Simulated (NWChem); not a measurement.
**GeSiH4SClF (SMILES F[SiH](Cl)[S][GeH3]) at 4 levels**

We compute a comparison of 4 runs (HF/STO-3G, HF/3-21G, B3LYP/6-31G*) of GeSiH4SClF. 

Program for the calculation: NWChem 7.3.0.

**1. The system as given**

The species is GeSiH4SClF (9 atoms), meant as a singlet with charge 0. SMILES: `F[SiH](Cl)[S][GeH3]`. Geometry: relaxed at PBE0-D4/def2-TZVP. This is one conformer, not always the lowest.

Bond lengths: F1–Si2 1.590 Å, Si2–Cl3 2.044 Å, Si2–S4 2.095 Å, S4–Ge5 2.246 Å, Si2–H6 1.472 Å, Ge5–H7 1.532 Å, Ge5–H8 1.532 Å, Ge5–H9 1.532 Å. Some angles: F1–Si2–Cl3 105.6°, F1–Si2–S4 111.5°, Cl3–Si2–S4 112.4°, Si2–S4–Ge5 99.7°, F1–Si2–H6 108.4°, Cl3–Si2–H6 109.6°, S4–Si2–H6 109.2°, S4–Ge5–H7 108.9°, S4–Ge5–H8 104.0°, S4–Ge5–H9 109.2°.

**2. Energy and forces at HF/STO-3G (run 1)**

File work.nw:

```
start work
title "ClFGeH4SSi"
memory stack 880 mb heap 220 mb global 1100 mb

geometry noautosym nocenter noautoz
 F       -0.968100       1.982600       0.847300
 Si      -0.542500       0.580300       1.464200
 Cl       1.481100       0.687600       1.731100
 S       -1.101100      -1.008800       0.218900
 Ge       0.343400      -0.689400      -1.470400
 H       -1.204300       0.427000       2.770200
 H        1.676700      -1.355400      -1.116400
 H       -0.324000      -1.379800      -2.664200
 H        0.512500       0.813600      -1.711800
end

basis spherical bse
 * library STO-3G
end

scf
 thresh 1e-08
 maxiter 80
end

task scf gradient
```

Launch:

```bash
$ nwchem work.nw > work.out
```

Standard output:

```text
[...]
  functions       =    54
[...]
  wavefunction    = RHF
[...]
         Total SCF energy =  -3285.622789932990
      One-electron energy =  -5876.464214225809
      Two-electron energy =   1950.106471832978
 Nuclear repulsion energy =    640.734952459841
        Time for solution =      5.5s
[...]
                         RHF ENERGY GRADIENTS
    atom               coordinates                        gradient
                 x          y          z           x          y          z
   1 F      -1.829444   3.746571   1.601165    0.003724  -0.016040   0.007570
   2 Si     -1.025176   1.096608   2.766937    0.040432   0.022053  -0.024934
   3 Cl      2.798873   1.299376   3.271305   -0.026009  -0.001095  -0.005736
   4 S      -2.080777  -1.906356   0.413661   -0.017538  -0.007342   0.013760
   5 Ge      0.648932  -1.302777  -2.778653   -0.001922   0.003911   0.010924
   6 H      -2.275797   0.806913   5.234919   -0.014702  -0.003422   0.020289
   7 H       3.168504  -2.561335  -2.109690    0.032617  -0.017556   0.010764
   8 H      -0.612271  -2.607444  -5.034608   -0.019881  -0.018587  -0.027904
   9 H       0.968485   1.537481  -3.234833    0.003278   0.038076  -0.004733
[...]
```

Run time: 10 s. Hardware: 1 thread of Intel Xeon Platinum 8488C (Sapphire Rapids), shared host; peak memory 0.099 GiB.

**3. Energy and gradient at HF/3-21G (run 2)**

File clfgeh4ssi.nw:

```
start clfgeh4ssi
memory total 2200 mb

geometry units angstrom noautosym nocenter noautoz
  F       -0.968100       1.982600       0.847300
  Si      -0.542500       0.580300       1.464200
  Cl       1.481100       0.687600       1.731100
  S       -1.101100      -1.008800       0.218900
  Ge       0.343400      -0.689400      -1.470400
  H       -1.204300       0.427000       2.770200
  H        1.676700      -1.355400      -1.116400
  H       -0.324000      -1.379800      -2.664200
  H        0.512500       0.813600      -1.711800
end

basis "ao basis" spherical bse
  * library 3-21G
end

scf
  thresh 1e-08
  maxiter 80
end

task scf gradient
```

Launch:

```bash
$ nwchem clfgeh4ssi.nw > clfgeh4ssi.out
```

Standard output:

```text
[...]
  functions       =    78
[...]
  wavefunction    = RHF
[...]
         Total SCF energy =  -3306.942369302315
      One-electron energy =  -5881.212386087600
      Two-electron energy =   1933.535064325444
 Nuclear repulsion energy =    640.734952459841
        Time for solution =      6.7s
[...]
                         RHF ENERGY GRADIENTS
    atom               coordinates                        gradient
                 x          y          z           x          y          z
   1 F      -1.829444   3.746571   1.601165    0.007534  -0.028254   0.013542
   2 Si     -1.025176   1.096608   2.766937    0.040285   0.008406  -0.039342
   3 Cl      2.798873   1.299376   3.271305   -0.044270  -0.002350  -0.006006
   4 S      -2.080777  -1.906356   0.413661    0.013516   0.017066   0.001836
   5 Ge      0.648932  -1.302777  -2.778653   -0.014289   0.007429   0.030338
   6 H      -2.275797   0.806913   5.234919   -0.003856  -0.000612   0.003508
   7 H       3.168504  -2.561335  -2.109690    0.001846  -0.001582  -0.000100
   8 H      -0.612271  -2.607444  -5.034608   -0.001378  -0.001481  -0.001407
   9 H       0.968485   1.537481  -3.234833    0.000613   0.001377  -0.002369
[...]
```

Run time: 13 s. Hardware: 1 thread of Intel Xeon Platinum 8488C (Sapphire Rapids), shared host; peak memory 0.096 GiB.

Run 3 isn't shown in full; the table further down has it.

**4. Energy and gradient at B3LYP/6-31G(d) (Cartesian functions) (run 4)**

Changes to clfgeh4ssi.nw since step 3:

```diff
@@ -1,5 +1,5 @@
 start clfgeh4ssi
-memory total 2200 mb
-
-geometry units angstrom noautosym nocenter noautoz
+title "ClFGeH4SSi gradient"
+memory stack 880 mb heap 220 mb global 1100 mb
+geometry noautosym nocenter noautoz
   F       -0.968100       1.982600       0.847300
@@ -14,12 +14,13 @@
 end
-
-basis "ao basis" spherical bse
-  * library 3-21G
+basis cartesian
+  * library 6-31G*
 end
-
-scf
-  thresh 1e-08
-  maxiter 80
+dft
+  xc b3lyp
+  grid fine
+  convergence energy 1e-08
+  maxiter 100
+  mulliken
+  print medium
 end
-
-task scf gradient
+task dft gradient
```

Launch:

```bash
$ nwchem clfgeh4ssi.nw > clfgeh4ssi.out
```

Standard output:

```text
[...]
          Wavefunction type:  closed shell.
          No. of atoms     :     9
          No. of electrons :    92
[...]
          Charge           :     0
          Spin multiplicity:     1
[...]
          AO basis - number of functions:   115
[...]
              XC Information
              --------------
                         B3LYP Method XC Potential
                     Hartree-Fock (Exact) Exchange  0.200
                        Slater Exchange Functional  0.800 local
                    Becke 1988 Exchange Functional  0.720 non-local
              Lee-Yang-Parr Correlation Functional  0.810
                  VWN I RPA Correlation Functional  0.190 local
[...]
 d= 0,ls=0.0,diis     1  -3326.9490011602 -3.97D+03  1.50D-02  1.73D+00     5.9
[...]
 d= 0,ls=0.0,diis    10  -3327.0479411598 -1.73D-09  2.58D-07  1.01D-09    44.3
         Total DFT energy =    -3327.047941159833
      One electron energy =    -5900.226426635650
           Coulomb energy =     2098.467081472425
    Exchange-Corr. energy =     -166.023548456450
 Nuclear repulsion energy =      640.734952459841
[...]
  wavefunction    = closed shell
[...]
```

Wall time 79 s (1 thread of Intel Xeon Platinum 8488C (Sapphire Rapids), shared host); peak memory 0.13 GiB.

**5. All runs side by side**

| run | level | iteration cap | module | energy (Eh) | dipole moment (D) | HOMO energy (eV) | LUMO energy (eV) | wall time |
| --- | --- | --- | --- | --- | --- | --- | --- | --- |
| 1 | HF/STO-3G | 80 | scf | -3285.622790 | 1.83 | -7.74 | 8.87 | 10 s |
| 2 | HF/3-21G | 80 | scf | -3306.942369 | 1.46 | -11.10 | 2.46 | 13 s |
| 3 | B3LYP/6-31G* (spherical functions) | 100 | dft | -3327.034036 | 1.24 | -7.55 | -0.73 | 80 s |
| 4 | B3LYP/6-31G* (Cartesian functions) | 100 | dft | -3327.047941 | 1.23 | -7.55 | -0.75 | 79 s |

**6. Summary of results**

| quantity | value |
| --- | --- |
| run 4: total energy | -3327.04794 Eh |
| run 4: dipole moment | 1.23 D |
| run 4: HOMO energy | -7.55 eV |
| run 4: LUMO energy | -0.75 eV |
| run 4: HOMO–LUMO gap | 6.80 eV |
| run 4: largest force on an atom | 0.707 eV/Å |

The dipole moment (its size) runs from 1.23 D (B3LYP/6-31G*) to 1.83 D (HF/STO-3G). The two ends differ in method and basis. The HOMO–LUMO gap runs from 6.80 eV (B3LYP/6-31G*) to 16.61 eV (HF/STO-3G). In run 1 the basis is minimal, so the values are rough. All runs together took 3 min, the longest 80 s.
